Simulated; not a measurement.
# BRhSe3: from a guess to a relaxed structure, part 2 of 2

Where does this trial cell of BRhSe3 go when cell and atoms are let free?

DFT PBE, scalar-relativistic, plane waves, PAW. The steps go on from the part before.

**4. Final relaxation**

The end of the coarse run is made exact in the group found at a tolerance of 0.06 Å and reduced to its primitive cell. The moments had died out, so spin is switched off.

Input file input.yaml:

```yaml
crystal:
  lattice:
    - [4.3712301893, 0.0, 0.0]
    - [0.0, 4.3712301893, 0.0]
    - [0.0, 0.0, 4.3712301893]
  atoms:
    - { symbol: B, position: [0.0, 0.0, 0.0] }
    - { symbol: Rh, position: [0.5, 0.5, 0.5] }
    - { symbol: Se, position: [0.5, 0.0, 0.0] }
    - { symbol: Se, position: [0.0, 0.5, 0.0] }
    - { symbol: Se, position: [0.0, 0.0, 0.5] }
basis:
  ecutwfc: 420
kpoints:
  mp_grid: { grid: [8, 8, 8] }
hamiltonian:
  xc: pbe
scf:
  occupations: { method: gaussian, width: 0.1 }
output:
  forces: true
  stress: true
  eigenvalues: true
relax:
  adjacent_minimum: "off"
  f_tol: 0.01
  max_steps: 80
  cell: { stress_tol: 0.05 }
```

On the command line:

```
$ dft run input.yaml --threads 1 --pin off --max-ram 2048MiB --backend cpu --events-out ev --progress --plain --runs-dir out
```

The log of the run, shortened:

```text
Warning: RAYON_NUM_THREADS=1 ignored (pool sized by the plan → 1); use --threads N
[...]
Pseudopotentials: kind: paw
Pseudopotential: B, paw, valence charge 3, recommended cutoff 420 eV (normal), B.paw
Pseudopotential: Rh, paw, valence charge 17, recommended cutoff 420 eV (normal), Rh.paw
Pseudopotential: Se, paw, valence charge 16, recommended cutoff 420 eV (normal), Se.paw
Functional definition: PBE
[...]
Crystal: 5 atoms, lattice volume = 83.524 Å³
Basis set: ecut = 420 eV, 1647 PW (Γ), exchange–correlation on 60×60×60 points (8 copies of the dense FFT grid, shifted against one another)
Bands: 41, of which v1, the nominal top of the filled ones, is band 34 counted from 1 (33 counted from 0)
Symmetry: 48 space group operations
Space group: Pm-3m (ITA 221), of the structure as read, at distance tolerance 4.4e-5 Å
k-points: 35 of 512
[...]
        0.007703       0.000000       0.000000
        0.000000       0.007703       0.000000
        0.000000       0.000000       0.007703
  P = ⅓ Tr σ = 0.0077 GPa (0.077 kbar)
--- Band table (eV; the first three rows and the last of 35) ---
[...]
--- Relaxed structure (2 steps of the walk, 2 accepted, 1 SCFs on fresh bases) ---
  F+E_penalty+E_count = -22961.75790800 eV   max|allowed force component| = 3.174e-29 eV/Å   (the final SCF, on the basis selected at the relaxed cell)
  cell:  # Å, volume = 83.1186 Å³
    - [4.364147213760606, 0.0, -9.62964972193618e-35]
    - [0.0, 4.364147213760606, 2.407412430484045e-35]
    - [-9.62964972193618e-35, 2.407412430484045e-35, 4.364147213760606]
  atoms:
    - { symbol: B, position: [9.179004255205495e-38, -8.605316489255156e-39, 4.015814361652402e-38] }
    - { symbol: Rh, position: [0.5, 0.5, 0.5] }
    - { symbol: Se, position: [0.5, 1.6350101329584782e-37, 4.015814361652491e-38] }
    - { symbol: Se, position: [-2.2947510638013708e-38, 0.5, -1.8931696276361347e-37] }
    - { symbol: Se, position: [2.065275957421239e-37, -3.5281797605946145e-37, 0.5] }
```

Run time: 42 s. Hardware: 1 thread of Arm Neoverse N1, shared host; peak memory 0.47 GiB.

The steps of the relaxation:

| step | E - E(step 1) (eV/cell) | largest force component (eV/Å) | pressure (GPa) | volume (Å³) |
| --- | --- | --- | --- | --- |
| 1 | 0.0000 | 0.0000 | -0.43 | 83.52 |
| 2 | -0.0007 | 0.0000 | 0.01 | 83.12 |
| 3 | -0.0005 | 0.0000 | 0.01 | 83.12 |

Step 1 is the start. Step 3 repeats the geometry before it on a plane-wave basis chosen anew for that cell, so its energy need not be comparable with the rows above.

|  | before | after | change |
| --- | --- | --- | --- |
| a (Å) | 4.371 | 4.364 | -0.2 % |
| b (Å) | 4.371 | 4.364 | -0.2 % |
| c (Å) | 4.371 | 4.364 | -0.2 % |
| volume (Å³/atom) | 16.70 | 16.62 | -0.5 % |
| shortest distance (Å) | 2.186 | 2.182 | -0.2 % |
| space group (0.01 Å) | Pm-3m | Pm-3m | same |

The run keeps the 48 symmetry operations of the start, so it could not have lowered the symmetry.

**5. What came out**

The summary covers parts 1 to 2. Changes of volume or cell count from the first structure of part 1.

| quantity | value |
| --- | --- |
| symmetry at the end (tolerance 0.05 Å) | space group Pm-3m (No. 221) |
| conventional cell | a = 4.364 Å, b = 4.364 Å, c = 4.364 Å, α = 90.00°, β = 90.00°, γ = 90.00° |
| volume | 16.62 Å³/atom |
| energy over the elements | +0.86 eV/atom |
| gap on the mesh | none (metal) |

What this shows: The space group Pm-3m (No. 221) is kept, and the volume per atom shrinks by 18.7 % from the first guess. The formation energy is positive, so the separate elements lie lower. No finished test with a distortion of lower symmetry is shown, so the end may be a saddle point. Other magnetic orders were not searched.
